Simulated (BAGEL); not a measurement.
# ROHF/cc-pVDZ (density fitting with qzvpp-jkfit) run of C2H7BO− (SMILES [BH2-]OCC)

Aim: the vertical doublet–quartet gap of C2H7BO− at ROHF/cc-pVDZ (density fitting with qzvpp-jkfit), from 2 runs. 

The results are computed with BAGEL 1.2.2.

1 further run of the same task is left out (set aside as unsound or not needed).

**1. The molecule**

C2H7BO− has 11 atoms, charge -1, and is taken as a doublet. SMILES: `[BH2-]OCC`. Geometry: relaxed at GFN2-xTB. This is one conformer, not always the lowest.

Bond lengths: B1–O2 1.564 Å, O2–C3 1.361 Å, C3–C4 1.540 Å, B1–H5 1.232 Å, B1–H6 1.234 Å, C3–H7 1.120 Å, C3–H8 1.121 Å, C4–H9 1.089 Å, C4–H10 1.092 Å, C4–H11 1.089 Å. Some angles: B1–O2–C3 115.0°, O2–C3–C4 111.0°, O2–B1–H5 110.1°, O2–B1–H6 110.3°, O2–C3–H7 112.6°, O2–C3–H8 112.4°, C4–C3–H7 107.6°, C4–C3–H8 107.6°, C3–C4–H9 109.7°, C3–C4–H10 111.0°.

**2. A single-point energy at ROHF/cc-pVDZ (density fitting with qzvpp-jkfit)**

hf.json

```json
{ "bagel" : [

{
  "title" : "molecule",
  "basis" : "cc-pvdz.json",
  "df_basis" : "qzvpp-jkfit",
  "angstrom" : true,
  "geometry" : [
    { "atom" : "B", "xyz" : [   -0.115420,    2.130290,    0.381790 ] },
    { "atom" : "O", "xyz" : [    0.028830,    0.787350,   -0.407570 ] },
    { "atom" : "C", "xyz" : [   -0.059830,   -0.337950,    0.352730 ] },
    { "atom" : "C", "xyz" : [    0.124150,   -1.602450,   -0.507390 ] },
    { "atom" : "H", "xyz" : [   -1.088520,    2.762890,   -0.032610 ] },
    { "atom" : "H", "xyz" : [    0.941210,    2.765650,    0.340780 ] },
    { "atom" : "H", "xyz" : [    0.707880,   -0.367530,    1.167360 ] },
    { "atom" : "H", "xyz" : [   -1.047960,   -0.423810,    0.875860 ] },
    { "atom" : "H", "xyz" : [   -0.635850,   -1.629320,   -1.286770 ] },
    { "atom" : "H", "xyz" : [    0.043940,   -2.504850,    0.101880 ] },
    { "atom" : "H", "xyz" : [    1.101560,   -1.580270,   -0.986060 ] }
  ]
},
{ "title" : "rohf", "charge" : -1, "nopen" : 1 },
{ "title" : "print", "file" : "orbitals.molden", "orbitals" : true }

]}
```

The basis set cc-pVDZ is read from a file made from the Basis Set Exchange's data (not shown).

Launch:

```bash
BAGEL_NUM_THREADS=1 BAGEL hf.json > hf.out
```

Output:

```text
* using 1 threads per process

  ===============================================================
  ===============================================================

  *** Geometry ***

  { "atom" : "B", "xyz" : [     -0.218112,      4.025665,      0.721479 ] },
  { "atom" : "O", "xyz" : [      0.054481,      1.487876,     -0.770196 ] },
  { "atom" : "C", "xyz" : [     -0.113062,     -0.638633,      0.666563 ] },
  { "atom" : "C", "xyz" : [      0.234609,     -3.028192,     -0.958828 ] },
  { "atom" : "H", "xyz" : [     -2.057005,      5.221105,     -0.061624 ] },
  { "atom" : "H", "xyz" : [      1.778629,      5.226321,      0.643981 ] },
  { "atom" : "H", "xyz" : [      1.337699,     -0.694531,      2.205991 ] },
  { "atom" : "H", "xyz" : [     -1.980357,     -0.800885,      1.655136 ] },
  { "atom" : "H", "xyz" : [     -1.201582,     -3.078969,     -2.431643 ] },
  { "atom" : "H", "xyz" : [      0.083035,     -4.733480,      0.192525 ] },
  { "atom" : "H", "xyz" : [      2.081647,     -2.986278,     -1.863383 ] },

  Number of auxiliary basis functions:      428

  Since a DF basis is specified, we compute 2- and 3-index integrals:
    o Being stored without compression. Storage requirement is 0.028 GB

  Number of basis functions:       91
  Number of electrons      :       32

    * METHOD: MOLECULE                             0.29

  *** Open-shell HF ***

  === Nuclear Repulsion ===
   114.9769037057

      * DIIS with orbital gradients will be used.

  === ROHF iteration (cc-pvdz.json) ===
      0       -179.05918417          0.03314474           0.12
      1       -179.23691440          0.01988038           0.13
      2       -179.27981747          0.01170536           0.13
      3       -179.30880468          0.00166452           0.13
      4       -179.30941471          0.00055238           0.13
      5       -179.30954213          0.00016337           0.12
      6       -179.30956708          0.00006388           0.12
      7       -179.30957743          0.00002105           0.12
      8       -179.30958128          0.00000656           0.12
      9       -179.30958302          0.00000338           0.12
     10       -179.30958338          0.00000135           0.12
     11       -179.30958342          0.00000053           0.12
     12       -179.30958349          0.00000015           0.12
     13       -179.30958351          0.00000004           0.14
     14       -179.30958351          0.00000002           0.12
     15       -179.30958351          0.00000001           0.12
    * SCF iteration converged.

    * S^2 (ROHF) is 0.7500

    * Permanent dipole moment:
           (   -0.123238,     2.983716,     0.318350) a.u.

    * METHOD: ROHF                                 2.17

    * METHOD: PRINT                                0.02

  ===============================================================
```

Wall time 2.7 s (1 thread of Intel Xeon Platinum 8259CL at 2.50GHz (Skylake/Cascade Lake), shared host); peak memory 0.11 GiB.

**3. The quartet at the same level**

input.json

```json
{ "bagel" : [

{
  "title" : "molecule",
  "basis" : "cc-pvdz.json",
  "df_basis" : "qzvpp-jkfit",
  "angstrom" : true,
  "geometry" : [
    { "atom" : "B", "xyz" : [   -0.115420,    2.130290,    0.381790 ] },
    { "atom" : "O", "xyz" : [    0.028830,    0.787350,   -0.407570 ] },
    { "atom" : "C", "xyz" : [   -0.059830,   -0.337950,    0.352730 ] },
    { "atom" : "C", "xyz" : [    0.124150,   -1.602450,   -0.507390 ] },
    { "atom" : "H", "xyz" : [   -1.088520,    2.762890,   -0.032610 ] },
    { "atom" : "H", "xyz" : [    0.941210,    2.765650,    0.340780 ] },
    { "atom" : "H", "xyz" : [    0.707880,   -0.367530,    1.167360 ] },
    { "atom" : "H", "xyz" : [   -1.047960,   -0.423810,    0.875860 ] },
    { "atom" : "H", "xyz" : [   -0.635850,   -1.629320,   -1.286770 ] },
    { "atom" : "H", "xyz" : [    0.043940,   -2.504850,    0.101880 ] },
    { "atom" : "H", "xyz" : [    1.101560,   -1.580270,   -0.986060 ] }
  ]
},
{
  "title" : "rohf",
  "charge" : -1,
  "nopen" : 3
},
{
  "title" : "print",
  "file" : "orbitals.molden",
  "orbitals" : true
}

]}
```

The basis set cc-pVDZ is read from a file made from the Basis Set Exchange's data (not shown).

Launch:

```bash
BAGEL_NUM_THREADS=1 BAGEL input.json > input.out
```

Output:

```text
* using 1 threads per process

  ===============================================================
  ===============================================================

  *** Geometry ***

  { "atom" : "B", "xyz" : [     -0.218112,      4.025665,      0.721479 ] },
  { "atom" : "O", "xyz" : [      0.054481,      1.487876,     -0.770196 ] },
  { "atom" : "C", "xyz" : [     -0.113062,     -0.638633,      0.666563 ] },
  { "atom" : "C", "xyz" : [      0.234609,     -3.028192,     -0.958828 ] },
  { "atom" : "H", "xyz" : [     -2.057005,      5.221105,     -0.061624 ] },
  { "atom" : "H", "xyz" : [      1.778629,      5.226321,      0.643981 ] },
  { "atom" : "H", "xyz" : [      1.337699,     -0.694531,      2.205991 ] },
  { "atom" : "H", "xyz" : [     -1.980357,     -0.800885,      1.655136 ] },
  { "atom" : "H", "xyz" : [     -1.201582,     -3.078969,     -2.431643 ] },
  { "atom" : "H", "xyz" : [      0.083035,     -4.733480,      0.192525 ] },
  { "atom" : "H", "xyz" : [      2.081647,     -2.986278,     -1.863383 ] },

  Number of auxiliary basis functions:      428

  Since a DF basis is specified, we compute 2- and 3-index integrals:
    o Being stored without compression. Storage requirement is 0.028 GB

  Number of basis functions:       91
  Number of electrons      :       32

    * METHOD: MOLECULE                             0.29

  *** Open-shell HF ***

  === Nuclear Repulsion ===
   114.9769037057

      * DIIS with orbital gradients will be used.

  === ROHF iteration (cc-pvdz.json) ===
      0       -178.75388765          0.03054600           0.12
      1       -178.92272119          0.02481479           0.12
      2       -178.97331827          0.01732291           0.12
      3       -179.04335666          0.00440543           0.12
      4       -179.05695691          0.00270585           0.12
      5       -179.06599279          0.00156580           0.12
      6       -179.06943410          0.00062532           0.11
      7       -179.07074023          0.00014805           0.12
      8       -179.07063576          0.00008147           0.12
      9       -179.07067679          0.00004054           0.12
     10       -179.07069227          0.00002395           0.11
     11       -179.07069474          0.00001392           0.12
     12       -179.07069662          0.00000922           0.12
     13       -179.07069612          0.00000683           0.18
     14       -179.07069544          0.00000504           0.12
     15       -179.07069458          0.00000312           0.11
     16       -179.07069483          0.00000220           0.11
     17       -179.07069494          0.00000152           0.11
     18       -179.07069541          0.00000111           0.11
     19       -179.07069554          0.00000079           0.11
     20       -179.07069549          0.00000051           0.12
     21       -179.07069551          0.00000028           0.12
     22       -179.07069544          0.00000015           0.11
     23       -179.07069543          0.00000009           0.11
     24       -179.07069542          0.00000005           0.11
     25       -179.07069542          0.00000002           0.12
     26       -179.07069542          0.00000001           0.11
     27       -179.07069542          0.00000001           0.11
    * SCF iteration converged.

    * S^2 (ROHF) is 3.7500

    * Permanent dipole moment:
           (   -0.171975,     0.126017,     0.905089) a.u.

    * METHOD: ROHF                                 3.49

    * METHOD: PRINT                                0.02

  ===============================================================
```

It took 4.2 s on 1 thread of Intel Xeon Platinum 8259CL at 2.50GHz (Skylake/Cascade Lake), shared host; peak memory 0.11 GiB.

**4. Results**

Level: ROHF/cc-pVDZ (density fitting with qzvpp-jkfit).

| quantity | value |
| --- | --- |
| doublet: total energy | -179.30958 Eh |
| doublet: ⟨S²⟩ | 0.750 |
| quartet: total energy | -179.07070 Eh |
| quartet: ⟨S²⟩ | 3.750 |
| vertical energy of the quartet above the doublet | 6.500 eV |

In words: At this shape the quartet lies 6.50 eV (627 kJ/mol) above the doublet. For an anion a state so high probably lies above electron detachment.
